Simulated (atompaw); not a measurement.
**Pseudopotential generation for aluminium: PAW (atompaw), PBEsol**

Aim: build the potential from the settings below, then test how well it stands in for the atom: scattering, ghost states and the plane-wave cutoff that it needs.

Program: atompaw 4.2.0.5. Reference atom: PBEsol, scalar-relativistic, spherical and spin-unpolarised. All values are calculated.

## 1. The atom and the settings

Typed settings, in words:

```json
{
 "element": "aluminium (Al, Z = 13)",
 "type": "PAW",
 "frozen core": "[Ne]",
 "valence charge": "3",
 "reference configuration": "3s1.75 3p1.25",
 "partial waves": "3s (bound): rc 2.60 bohr; 3s channel at -0.05 Ry: rc 1.65 bohr; 3p (bound): rc 2.60 bohr; 3p channel at 0.25 Ry: rc 2.60 bohr",
 "local potential": "troulliermartins scheme with l = 2 at 1 Ry, radius 1.75 bohr",
 "core correction": "smooth core density matched at 1.65 bohr",
 "augmentation charge": "sinc compensation charge, radius 2.00 bohr; PAW radius 2.60 bohr; waves and projectors: custom polynom2 7 10 vanderbiltortho"
}
```

An earlier all-electron run gives the scale for the radii.

All-electron outer shells of the reference configuration (PBEsol, scalar-relativistic, ld1.x):

| shell | level (eV) | outermost node (bohr) | outermost maximum (bohr) |
| --- | --- | --- | --- |
| 2s | -108.32 | 0.16 | 0.50 |
| 2p | -70.01 | – | 0.43 |
| 3s | -7.93 | 0.80 | 2.09 |
| 3p | -2.86 | 0.82 | 2.64 |

## 2. Generation

The input, Al.input:

```
Al 13
GGA-PBESOL scalarrelativistic loggrid 1500 logderivrange -3 5 201
3 3 0 0 0 0
3 0 1.75
3 1 1.25
0 0 0
c
c
v
c
v
1
2.60 2.00 1.75 1.65
y
-0.05
n
y
0.25
n
custom polynom2 7 10 vanderbiltortho sinc
2 1 troulliermartins
2.60
1.65
2.60
2.60
PWSCFOUT
UPFDX 0.0125d0 UPFXMIN -7.d0 UPFZMESH 13.d0
END
```

Run with:

```bash
atompaw < Al.input > Al.log
```

The output, the file Al (summary file):

```text
 Completed calculations for Al (AE)

 Exchange-correlation type: GGA, Perdew-Burke-Ernzerhof modified (PBEsol)

 Radial integration grid is logarithmic 
 r0 =   6.0512684E-04 h =   7.8666489E-03   n =      1500 rmax =   8.0000000E+01

 Scalar relativistic calculation

 AEatom converged in  31 iterations
   nz     =  13.00
   delta  =       8.397176052112E-16

 All Electron Orbital energies:         
  n  l      occupancy      energy
  1  0      2.0000000E+00 -1.1085942E+02
  2  0      2.0000000E+00 -7.9613886E+00
  3  0      1.7500000E+00 -5.8304329E-01
  2  1      6.0000000E+00 -5.1455887E+00
  3  1      1.2500000E+00 -2.1010252E-01

 Total energy
   Total                    :     -484.29948481614110

 ---
 Completed calculations for Al (SC)

 Exchange-correlation type: GGA, Perdew-Burke-Ernzerhof modified (PBEsol)

 Radial integration grid is logarithmic 
 r0 =   6.0512684E-04 h =   7.8666489E-03   n =      1500 rmax =   8.0000000E+01

 Scalar relativistic calculation

 SCatom converged in   3 iterations
   nz     =  13.00
   delta  =       4.530930731670E-17

 Valence Electron Orbital energies:         
  n  l      occupancy      energy
   3  0      1.7500000E+00 -5.8304329E-01
   3  1      1.2500000E+00 -2.1010252E-01

 Total energy
   Total                    :     -484.29948481614747
   Valence                  :      -38.12483123045178

 PAW parameters: 
       lmax =            1
         rc =    2.6112008716099928     
        irc =         1065
   rc_shape =    2.0140389085132249     
    rc_vloc =    1.7618529891106398     
    rc_core =    1.6543539811720838     
   Vloc: Norm-conserving Troullier-Martins with l= 2;e=   1.0000E+00
   Projector type: improved polynomial pseudization + Vanderbilt ortho.
   Sinc^2 compensation charge shape zeroed at   2.0140E+00

 Number of basis functions     4
 No.   n  nodes  l      Energy         Cp coeff         Occ
  1    3    2    0   -0.5830433E+00 -0.2007659E+02  0.1750000E+01
  2  999    3    0   -0.5000000E-01 -0.3673470E+01  0.0000000E+00
  3    3    1    1   -0.2101025E+00  0.1151558E+03  0.1250000E+01
  4  999    2    1    0.2500000E+00  0.2279159E+02  0.0000000E+00

 Eigenvalues of overlap operator (in the basis of projectors):
    1        7.57560797E-01
    2        8.99353870E-01
    3        5.11436731E+01
    4        1.39996132E+04

 Orbital leakage outside PAW augmentation regions
   orb  is_core?  %out_of_sphere
   1 0    T           0.00
   2 0    T           0.00
   3 0    F          41.00
   2 1    T           0.01
   3 1    F          66.19

 Summary of PAW energies
   Total valence energy     :    -38.12484421311683
   Smooth energy            :      2.42408438737444
   One center               :    -40.54892860049127
   Smooth kinetic           :      1.13880392795192
   Vloc energy              :     -0.37230514661086
   Smooth exch-corr         :     -1.68867477143507
   One-center xc            :    -34.13384014231127
```

Wall time 2.3 s (1 thread, shared host).

All-electron and pseudo partial waves u(r) = r·R(r), from the program's wave files:

```csv
r (bohr),3p AE,3p PS,3s AE,3s PS
0.100,-0.0744,0.0012,0.1199,0.0318
0.200,-0.1656,0.0047,-0.0802,0.0637
0.300,-0.2119,0.0106,-0.2369,0.0960
0.400,-0.2139,0.0190,-0.2960,0.1288
0.500,-0.1843,0.0299,-0.2761,0.1623
0.600,-0.1351,0.0435,-0.2058,0.1964
0.700,-0.0754,0.0598,-0.1084,0.2313
0.800,-0.0111,0.0790,-0.0003,0.2670
0.900,0.0538,0.1012,0.1082,0.3035
1.000,0.1168,0.1264,0.2107,0.3406
1.100,0.1765,0.1546,0.3038,0.3781
1.200,0.2318,0.1857,0.3856,0.4158
1.300,0.2826,0.2195,0.4559,0.4532
1.400,0.3287,0.2557,0.5149,0.4898
1.500,0.3701,0.2937,0.5633,0.5250
1.600,0.4071,0.3328,0.6020,0.5581
1.700,0.4395,0.3721,0.6317,0.5882
1.800,0.4677,0.4105,0.6530,0.6144
1.900,0.4916,0.4466,0.6669,0.6358
2.000,0.5115,0.4793,0.6742,0.6517
2.100,0.5278,0.5072,0.6757,0.6614
2.200,0.5406,0.5294,0.6723,0.6646
2.300,0.5502,0.5455,0.6646,0.6614
2.400,0.5570,0.5557,0.6535,0.6526
2.500,0.5611,0.5609,0.6394,0.6393
2.600,0.5628,0.5628,0.6229,0.6229
```

## 3. Does it scatter like the atom?

Taken from the files of the generation run. The phase is arctan(r·u′/u) with u = r·R, unwrapped, with energies in Ry. A pole is an energy at which the radial function vanishes at the test radius. The pseudo phase is shifted by a multiple of π to meet the all-electron one at the reference energy. Levels narrower than the energy grid can be missing from the poles. The last column is the largest difference on the grid between −1 and +1 Ry.

| channel | radius (bohr) | reference (Ry) | poles AE | poles PS | window around the reference with phases within 0.05 rad (Ry) | largest difference near zero (rad) |
| --- | --- | --- | --- | --- | --- | --- |
| s | 2.61 | -0.58 | 0.69 | -0.78, 0.70 | -0.8 to 2.4 | 3.116 |
| p | 2.61 | -0.21 | 1.48 | 1.47 | below 2.9 | 0.000 |

Phases (rad) along the scan:

| E (Ry) | s AE | s PS | p AE | p PS |
| --- | --- | --- | --- | --- |
| -3.00 | 1.298 | 4.433 | 1.325 | 1.324 |
| -2.52 | 1.256 | 4.391 | 1.296 | 1.295 |
| -2.04 | 1.187 | 4.321 | 1.254 | 1.254 |
| -1.56 | 1.051 | 4.184 | 1.188 | 1.188 |
| -1.08 | 0.662 | 3.792 | 1.066 | 1.066 |
| -0.60 | -0.595 | -0.595 | 0.759 | 0.759 |
| -0.12 | -1.289 | -1.289 | -0.239 | -0.239 |
| 0.36 | -1.496 | -1.495 | -1.140 | -1.140 |
| 0.84 | -1.598 | -1.595 | -1.418 | -1.418 |
| 1.32 | -1.671 | -1.663 | -1.542 | -1.543 |
| 1.80 | -1.739 | -1.723 | -1.621 | -1.625 |
| 2.28 | -1.823 | -1.787 | -1.689 | -1.698 |
| 2.76 | -1.955 | -1.872 | -1.763 | -1.793 |
| 3.24 | -2.242 | -2.008 | -1.867 | -1.991 |
| 3.72 | -3.068 | -2.294 | -2.068 | -3.030 |
| 4.20 | -4.014 | -3.028 | -2.644 | -4.373 |
| 4.68 | -4.351 | -3.924 | -3.808 | -4.610 |

## 4. Plane-wave convergence, by spherical Bessel functions

A separate test, outside the generator: the pseudo-atom's Hamiltonian at the reference potential is diagonalised in spherical Bessel functions j_l(qr) that vanish at 20 bohr, with q² up to the cutoff.

All-electron valence levels (Ry): 3s -0.5830, 3p -0.2101. The lowest levels of each channel (Ry) by cutoff; the last column sums, over occupied levels, occupation times the distance from the level at 400 Ry. A positive value at high cutoff is not a bound level.

```
cutoff (Ry)     s #1     s #2     p #1    d #1    f #1  Σ f·Δε (mRy)
          8  -0.5822  -0.0216  -0.2050  0.0466  0.1028           7.8
         10  -0.5829  -0.0216  -0.2082  0.0465  0.1028           2.6
         12  -0.5831  -0.0220  -0.2092  0.0464  0.1028           1.3
         15  -0.5833  -0.3106  -0.2093  0.0464  0.1028           1.4
         18  -0.7309  -0.5828  -0.2095  0.0464  0.1028           1.1
         21  -0.7783  -0.5829  -0.2098  0.0463  0.1028           0.7
         25  -0.7810  -0.5829  -0.2099  0.0463  0.1028           0.4
         30  -0.7851  -0.5830  -0.2100  0.0463  0.1028           0.3
        400  -0.7941  -0.5830  -0.2101  0.0463  0.1028           0.0
```

The sum stays within 10 mRy from 8 Ry and within 1 mRy from 21 Ry. The sum leaves out empty levels, which can need more. Ghost test: ghost state, bound below the all-electron valence or empty levels of the same l: s at -10.8 eV.

## 5. Outcome

| quantity | value |
| --- | --- |
| cutoffs for 10 and 1 mRy, occupied levels | 8 Ry and 21 Ry |
| bound ghosts | s at -10.80 eV |
| largest phase difference near zero energy, channels read | 3.116 rad |
| lowest eigenvalue of the overlap (Bessel basis) | 0.301 (s) |
| share of valence orbitals outside the PAW sphere | 3s 41 %, 3p 66 % |
| UPF file | written |

**Reading.** It has a bound ghost (s), a state that the atom doesn't have, and that rules the file out. It counts as soft on the atom at that tolerance, with 8 Ry needed at the looser tolerance. The tighter tolerance needs 21 Ry, and converged work needs a cutoff nearer that. The slowest occupied level is 3p: taken alone it needs 12 Ry to come within 1 mRy, against 8 Ry for 3s. Near zero energy the largest phase difference among the channels read is 3.12 rad, in the s channel. A step near π is an extra or missing state, not a misfit of shape. The pseudo curves have a pole with no partner nearby in the atom's: s at -0.78 Ry. These are tests on the free atom; a crystal test is still owed.
